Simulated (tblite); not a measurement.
**SiCNF3 (SMILES N#C[Si](F)(F)F) at GFN2-xTB**

What is the vertical ionisation energy of SiCNF3 at GFN2-xTB? The job is set up through an ASE script.

The results are computed with tblite 0.8.0.

19 further runs of the same task are left out: 19 set aside as unsound or not needed.

### 1 The system as given

SiCNF3 has 6 atoms, charge 0, and is taken as a singlet. As SMILES, `N#C[Si](F)(F)F`. Geometry: relaxed at GFN2-xTB.

Bond lengths: N1–C2 1.142 Å, C2–Si3 1.850 Å, Si3–F4 1.577 Å, Si3–F5 1.577 Å, Si3–F6 1.577 Å. Angles: N1–C2–Si3 180.0°, C2–Si3–F4 111.7°, C2–Si3–F5 111.8°, C2–Si3–F6 111.7°, F4–Si3–F5 107.1°, F4–Si3–F6 107.2°, F5–Si3–F6 107.1°.

### 2 Energy and gradient at GFN2-xTB

Input file run.py:

```python
# GFN2-xTB energy and gradient with ASE
import json
import numpy as np
from ase import Atoms
from ase.units import Bohr
from tblite.ase import TBLite
from ase.units import Hartree
from ase.units import Debye

atoms = Atoms(["N", "C", "Si", "F", "F", "F"], positions=Bohr * np.array([
    [4.121606, -1.357617, 1.753250],
    [2.220428, -0.731267, 0.945354],
    [-0.857784, 0.282930, -0.364679],
    [-2.556006, -2.048199, -1.112293],
    [-0.522264, 1.944264, -2.815635],
    [-2.405980, 1.909890, 1.594003],
]))
start = atoms.get_positions()

atoms.calc = TBLite(
    method="GFN2-xTB",
    charge=0,
    accuracy=0.1,
    spin_polarization=1.0,
    verbosity=0,
)
print(f"E: {atoms.get_potential_energy() / Hartree:.6f} Eh")
print(f"Dipole: {np.linalg.norm(atoms.get_dipole_moment()) / Debye:.4f} D")
for a, q in zip(atoms, atoms.get_charges()):
    print(f"{a.symbol}{a.index + 1} {q:+.4f}")
print("Forces (eV/angstrom):")
for a, F in zip(atoms, atoms.get_forces()):
    print(f"{a.symbol:<2} {F[0]:11.6f} {F[1]:11.6f} {F[2]:11.6f}")
json.dump(dict(energy=atoms.get_potential_energy(), forces=atoms.get_forces().tolist(), dipole=atoms.get_dipole_moment().tolist(), charges=atoms.get_charges().tolist(),
               symbols=atoms.get_chemical_symbols(), start=start.tolist(), final=atoms.positions.tolist()), open("results.json", "w"))
```

Run with:

```bash
python run.py
```

Log:

```text
E: -21.110268 Eh
Dipole: 0.6758 D
N1 -0.1321
C2 +0.0464
Si3 +0.7056
F4 -0.2066
F5 -0.2066
F6 -0.2066
Forces (eV/angstrom):
N    -0.001705    0.000346    0.000068
C     0.010393   -0.001263    0.002288
Si   -0.007147    0.009993   -0.002934
F    -0.005735   -0.006149    0.000004
F     0.002569   -0.000144    0.002491
F     0.001625   -0.002783   -0.001917
```

Run time: 0.66 s. Hardware: 1 thread of Intel Xeon at 2.50GHz (Skylake/Cascade Lake), shared host.

### 3 The doublet cation at the same level

Input file calc.py:

```python
# GFN2-xTB energy and gradient with ASE
import json
import numpy as np
from ase import Atoms
from ase.units import Bohr
from tblite.ase import TBLite
from ase.units import kcal, mol as mol_
from ase.units import Debye

system = Atoms(["N", "C", "Si", "F", "F", "F"], positions=Bohr * np.array([
    [4.121606, -1.357617, 1.753250],
    [2.220428, -0.731267, 0.945354],
    [-0.857784, 0.282930, -0.364679],
    [-2.556006, -2.048199, -1.112293],
    [-0.522264, 1.944264, -2.815635],
    [-2.405980, 1.909890, 1.594003],
]))
start = system.get_positions()

system.calc = TBLite(
    method="GFN2-xTB",
    charge=1,
    multiplicity=2,
    accuracy=0.1,
    spin_polarization=1.0,
)
print(f"Potential energy: {system.get_potential_energy() / (kcal / mol_):.6f} kcal/mol")
print(f"Dipole: {np.linalg.norm(system.get_dipole_moment()) / Debye:.4f} D")
for a, q in zip(system, system.get_charges()):
    print(f"{a.symbol}{a.index + 1} {q:+.4f}")
print("Forces (eV/angstrom):")
for a, F in zip(system, system.get_forces()):
    print(f"{a.symbol:<2} {F[0]:11.6f} {F[1]:11.6f} {F[2]:11.6f}")
json.dump(dict(energy=system.get_potential_energy(), forces=system.get_forces().tolist(), dipole=system.get_dipole_moment().tolist(), charges=system.get_charges().tolist(),
               symbols=system.get_chemical_symbols(), start=start.tolist(), final=system.positions.tolist()), open("results.json", "w"))
```

Run with:

```bash
python calc.py
```

Log:

```text
------------------------------------------------------------
  cycle        total energy    energy error   density error
------------------------------------------------------------
      1     -20.16228050871  -2.0329167E+01   2.5559057E-01
      2     -20.45170462064  -2.8942411E-01   1.3539421E-01
      3     -20.42484141041   2.6863210E-02   9.4005170E-02
      4     -20.43636454734  -1.1523137E-02   7.3667224E-02
      5     -20.49103020591  -5.4665659E-02   2.0810487E-02
      6     -20.49395762168  -2.9274158E-03   1.1621104E-02
      7     -20.49442281986  -4.6519818E-04   5.7848169E-03
      8     -20.49410074593   3.2207393E-04   7.0565312E-03
      9     -20.49451817450  -4.1742856E-04   1.6339494E-03
     10     -20.49450181847   1.6356034E-05   1.6572707E-03
     11     -20.49452652471  -2.4706245E-05   4.1013882E-04
     12     -20.49452779503  -1.2703191E-06   1.4387836E-04
     13     -20.49452800932  -2.1429338E-07   3.4543109E-05
     14     -20.49452801511  -5.7826099E-09   2.2032020E-05
     15     -20.49452801884  -3.7313228E-09   6.6730650E-06
     16     -20.49452801922  -3.8269121E-10   6.8520945E-07
------------------------------------------------------------

 total:                                   0.048 sec
Potential energy: -12860.510495 kcal/mol
Dipole: 3.8793 D
N1 +0.2645
C2 +0.1488
Si3 +0.7608
F4 -0.0580
F5 -0.0581
F6 -0.0580
Forces (eV/angstrom):
N    -1.558762    0.513445   -0.661841
C     2.663635   -0.876457    1.131384
Si   -2.750900    0.913882   -1.170998
F     0.640572    0.164895    0.278330
F     0.377733   -0.358601    0.506220
F     0.627722   -0.357163   -0.083095
```

It took 1.2 s on 1 thread of Intel Xeon at 2.50GHz (Skylake/Cascade Lake), shared host.

### 4 Outcome

Level: GFN2-xTB.

| quantity | value |
| --- | --- |
| singlet SiCNF3: total energy | -21.11027 Eh |
| singlet SiCNF3: dipole moment | 0.68 D |
| singlet SiCNF3: largest force on an atom | 0.013 eV/Å |
| doublet cation: total energy | -20.49453 Eh |
| doublet cation: largest force on an atom | 3.126 eV/Å |
| vertical ionisation energy (to the doublet cation) | 16.755 eV |

**Reading.** Removing an electron at fixed nuclei costs 16.76 eV (386 kcal/mol). xTB total energies overstate such differences by several eV unless an empirical shift is taken off; none is applied here. Mulliken charges (singlet SiCNF3) run from -0.21 on F5 to +0.71 on Si3.
